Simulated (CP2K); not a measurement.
# CH4GeOSe (SMILES C1[O][GeH2][Se]1): GFN2-xTB

What is the energy difference between two shapes of CH4GeOSe at GFN2-xTB? 

The calculation is run with CP2K 2026.2.

2 further runs of the same task are left out: 1 that didn't finish, 1 set aside as unsound or not needed.

## (1) The system as given

CH4GeOSe: 8 atoms, total charge 0, spin state singlet. SMILES: `C1[O][GeH2][Se]1`. The shape comes from a force field and isn't a relaxed structure.

Bond lengths: C1–O2 1.378 Å, O2–Ge3 1.772 Å, C1–Se4 1.913 Å, Ge3–Se4 2.201 Å, C1–H5 1.117 Å, C1–H6 1.167 Å, Ge3–H7 1.608 Å, Ge3–H8 1.539 Å. Some angles: C1–O2–Ge3 97.3°, O2–C1–Se4 108.2°, O2–Ge3–Se4 84.3°, C1–Se4–Ge3 70.2°, O2–C1–H5 111.0°, O2–C1–H6 109.0°, Se4–C1–H5 112.0°, Se4–C1–H6 112.5°, O2–Ge3–H7 110.7°, O2–Ge3–H8 112.5°.

## (2) A single-point energy at GFN2-xTB

The input, run.inp:

```
&GLOBAL
  PROJECT_NAME run
  RUN_TYPE ENERGY
  PRINT_LEVEL MEDIUM
&END

&FORCE_EVAL
  METHOD QS
  &DFT
    CHARGE 0
    MULTIPLICITY 1
    &QS
      METHOD XTB
      EPS_DEFAULT 1.0E-10
      &XTB
        GFN_TYPE TBLITE
        &TBLITE
          METHOD GFN2
        &END
        CHECK_ATOMIC_CHARGES F
      &END
    &END
    ! cluster boundary conditions
    &POISSON
      PERIODIC NONE
      POISSON_SOLVER ANALYTIC
    &END
    ! SCF settings
    &SCF
      SCF_GUESS ATOMIC
      EPS_SCF 1.0E-06
      MAX_SCF 150
      ADDED_MOS 8
      &DIAGONALIZATION
        ALGORITHM STANDARD
      &END
      &MIXING
        METHOD DIRECT_P_MIXING
        ALPHA 0.4
      &END
    &END
    &PRINT
      &MOMENTS
        PERIODIC F
        REFERENCE COM
        MAX_MOMENT 1
      &END
      &MO ON
        ENERGIES T
        OCCUPATION_NUMBERS T
        NDIGITS 6
        &EACH
          QS_SCF 0
        &END
        ADD_LAST NUMERIC
      &END
      &HIRSHFELD OFF
      &END
    &END
  &END
  ! atoms, cell and kinds
  &SUBSYS
    &CELL
      ABC [angstrom] 13.8 13.3 12.4
      PERIODIC NONE
    &END
    &COORD
      C     -0.791200     0.812100     0.137600
      O      0.418400     0.823500    -0.521400
      Ge     0.869500    -0.857800    -0.190600
      Se    -1.042400    -0.924900     0.897800
      H     -0.832500     1.617000     0.910400
      H     -1.637200     1.097200    -0.614400
      H      2.136200    -0.921600     0.797300
      H      0.971400    -1.702500    -1.472500
    &END
    &TOPOLOGY
      &CENTER_COORDINATES
      &END
    &END
  &END
&END
```

On the command line:

```bash
$ OMP_NUM_THREADS=1 cp2k.psmp -i run.inp -o run.out
```

The log of the run (excerpt; [...] marks lines left out):

```text
CP2K| version string:                                       CP2K version 2026.2
[...]
 GLOBAL| Method name                                                        CP2K
[...]
 GLOBAL| Run type                                                         ENERGY
[...]
                             - Atoms:                                          8
[...]
                             - Spherical basis functions:                     30
[...]
 Number of electrons:                                                         24
[...]
  *** SCF run converged in    17 steps ***
[...]
  Fermi energy:                                                -0.27678595642272
[...]
 TB_DIPOLE| Moment [Debye]          0.54871117      -1.35306245       0.02142793
 TB_DIPOLE| Derivative [a.u.]       0.00000000       0.00000000       0.00000000
[...]
 ENERGY| Total FORCE_EVAL ( QS ) energy [hartree]            -13.352885264730643
[...]
```

Run time: 0.44 s. Hardware: 1 thread of Arm Neoverse N1, shared host; peak memory 0.14 GiB.

## (3) The distorted shape, same level

The input, mol.inp:

```
&global
   project_name mol
   run_type ENERGY
   print_level MEDIUM
&end

&force_eval
   method Quickstep
   &dft
      charge 0
      multiplicity 1
      # Quickstep
      &qs
         method XTB
         eps_default 1.0E-10
         &xtb
            gfn_type TBLITE
            &tblite
               method GFN2
            &end
            check_atomic_charges F
         &end
      &end
      &poisson
         periodic NONE
         poisson_solver ANALYTIC
      &end
      &scf
         scf_guess ATOMIC
         eps_scf 1.0E-06
         max_scf 150
         added_mos 8
         &diagonalization
            algorithm STANDARD
         &end
         &mixing
            method DIRECT_P_MIXING
            alpha 0.4
         &end
      &end
      &print
         &moments
            periodic F
            reference COM
            max_moment 1
         &end
         &mo ON
            energies T
            occupation_numbers T
            ndigits 6
            &each
               qs_scf 0
            &end
            add_last NUMERIC
         &end
         &hirshfeld OFF
         &end
      &end
   &end
   # atoms, cell and kinds
   &subsys
      # box in angstrom
      &cell
         abc [angstrom] 13.8 13.3 12.3
         periodic NONE
      &end
      &coord
         C     -0.844164     0.789604     0.167505
         O      0.418285     0.834239    -0.459637
         Ge     0.869486    -0.823437    -0.227424
         Se    -1.064443    -0.879977     0.890684
         H     -0.800257     1.572652     0.903345
         H     -1.651085     1.076398    -0.662516
         H      2.170553    -0.978596     0.881501
         H      0.888651    -1.717270    -1.407487
      &end
      &topology
         &center_coordinates
         &end
      &end
   &end
&end
```

On the command line:

```bash
$ OMP_NUM_THREADS=1 cp2k.psmp mol.inp > mol.out
```

The log of the run (excerpt; [...] marks lines left out):

```text
CP2K| version string:                                       CP2K version 2026.2
[...]
 GLOBAL| Method name                                                        CP2K
[...]
 GLOBAL| Run type                                                         ENERGY
[...]
                             - Atoms:                                          8
[...]
                             - Spherical basis functions:                     30
[...]
 Number of electrons:                                                         24
[...]
  *** SCF run converged in    17 steps ***
[...]
  Fermi energy:                                                -0.26947152322634
[...]
 TB_DIPOLE| Moment [Debye]          0.50222571      -1.28402427      -0.38177512
 TB_DIPOLE| Derivative [a.u.]       0.00000000       0.00000000       0.00000000
[...]
 ENERGY| Total FORCE_EVAL ( QS ) energy [hartree]            -13.339152718366959
[...]
```

It took 0.44 s on 1 thread of Arm Neoverse N1, shared host; peak memory 0.14 GiB.

## (4) Outcome

Level: GFN2-xTB.

| quantity | value |
| --- | --- |
| first shape: total energy | -13.35289 Eh |
| first shape: dipole moment (from atomic charges alone) | 1.46 D |
| first shape: HOMO energy | -10.60 eV |
| first shape: LUMO energy | -6.64 eV |
| first shape: HOMO–LUMO gap | 3.96 eV |
| distorted shape: total energy | -13.33915 Eh |
| distorted shape: dipole moment (from atomic charges alone) | 1.43 D |
| distorted shape: HOMO energy | -10.52 eV |
| distorted shape: LUMO energy | -6.44 eV |
| distorted shape: HOMO–LUMO gap | 4.09 eV |
| energy change with the atoms displaced | 0.374 eV |

With the atoms displaced the energy rises by 0.37 eV (36.1 kJ/mol). The first shape isn't relaxed at this level, so the change isn't measured from a minimum. The dipole (first shape) comes from point charges on the atoms alone, without atomic dipoles, so it is partial. The dipole (distorted shape) comes from point charges on the atoms alone, without atomic dipoles, so it is partial.
